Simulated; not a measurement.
# ReRu: one candidate structure

Where does ReRu go from the start given, AuCd (B19) type (Pmma, No. 51)?

Computed with an electronic-structure code (DFT PBE, scalar-relativistic, plane waves, PAW, unless a step's input says otherwise).

## 1. The starting structure

Symmetry: Pmma, No. 51, orthorhombic system. The conventional cell has a = 4.330 Å, b = 2.865 Å, c = 4.421 Å, α = 90.00°, β = 90.00°, γ = 90.00°. Around Re (site symmetry mm2) lie 8 Ru at 2.63 to 2.65 Å and 4 Re at 2.72 to 2.87 Å. Around Ru (site symmetry mm2) lie 8 Re at 2.63 to 2.65 Å and 4 Ru at 2.73 to 2.87 Å.

As a file:

```cif
data_structure
_symmetry_space_group_name_H-M 'Pmma'
_symmetry_Int_Tables_number 51
_cell_length_a 4.3296
_cell_length_b 2.8652
_cell_length_c 4.4206
_cell_angle_alpha 90.000
_cell_angle_beta 90.000
_cell_angle_gamma 90.000
_cell_volume 54.84
loop_
_atom_site_label
_atom_site_type_symbol
_atom_site_symmetry_multiplicity
_atom_site_Wyckoff_symbol
_atom_site_fract_x
_atom_site_fract_y
_atom_site_fract_z
_atom_site_occupancy
Re1 Re 2 e 0.75000 0.00000 0.68700 1
Ru1 Ru 2 f 0.75000 0.50000 0.18800 1
```

## 2. A first look at the start

input.yaml

```yaml
crystal:
  lattice:
    - [4.3296266001, 0.0, 0.0]
    - [0.0, 2.8651940736, 0.0]
    - [0.0, 0.0, 4.4205851421]
  atoms:
    - { symbol: Re, position: [0.75, 0.0, 0.687] }
    - { symbol: Re, position: [0.25, 0.0, 0.313] }
    - { symbol: Ru, position: [0.75, 0.5, 0.188] }
    - { symbol: Ru, position: [0.25, 0.5, 0.812] }
basis:
  ecutwfc: 420
kpoints:
  mp_grid: { grid: [4, 6, 4] }
hamiltonian:
  xc: pbe
scf:
  occupations: { method: gaussian, width: 0.1 }
  lower_state_search: "off"
output:
  forces: true
  stress: true
  eigenvalues: true
```

On the command line:

```
> dft run input.yaml --threads 1 --pin off --max-ram 2560MiB --backend cpu --events-out ev --progress --plain --runs-dir out
```

The program printed, cut to the lines that bear on the results:

```text
Warning: RAYON_NUM_THREADS=1 ignored (pool sized by the plan → 1); use --threads N
[...]
Pseudopotentials: kind: paw
Pseudopotential: Re, paw, valence charge 15, recommended cutoff 420 eV (normal), Re.paw
Pseudopotential: Ru, paw, valence charge 16, recommended cutoff 420 eV (normal), Ru.paw
Functional definition: PBE
[...]
Crystal: 4 atoms, lattice volume = 54.838 Å³
Basis set: ecut = 420 eV, 1065 PW (Γ), exchange–correlation on 60×40×60 points (8 copies of the dense FFT grid, shifted against one another)
Bands: 38, of which v1, the nominal top of the filled ones, is band 31 counted from 1 (30 counted from 0)
Symmetry: 8 space group operations
Space group: Pmma (ITA 51), of the structure as read, at distance tolerance 3.8e-5 Å
[...]
SCF converged after 6 iterations
Free energy (F): -33493.296334 eV
[...]
E sigma→0 (E₀):  -33493.290339 eV
Entropy (-TS):   -0.011991 eV (-2.998 meV/atom)
Fermi energy:    24.772783 eV
[...]
--- Forces (eV/Å), atoms counted from 1 ---
  atom   1  Re     0.00000000     0.00000000    -0.91934098
  atom   2  Re     0.00000000     0.00000000     0.91934098
  atom   3  Ru     0.00000000     0.00000000    -1.08739850
  atom   4  Ru     0.00000000     0.00000000     1.08739850
[...]
--- Stress (GPa, compression-positive) ---
       13.620746       0.000000       0.000000
        0.000000      -1.942772       0.000000
        0.000000       0.000000      41.016994
  P = ⅓ Tr σ = 17.5650 GPa (175.650 kbar)
--- Band table (eV; the first three rows and the last of 36) ---
[...]
```

It took 1.1 s on 1 thread of AMD EPYC 9B45 (Zen 5), shared host; peak memory 0.41 GiB.

From the probe: pressure 17.6 GPa, largest force 1.09 eV/Å, gap on this mesh none (metal). With stress or forces this large, a rough relaxation on a coarse mesh goes ahead of the careful one.

(Part 1 of 3 ends here.)
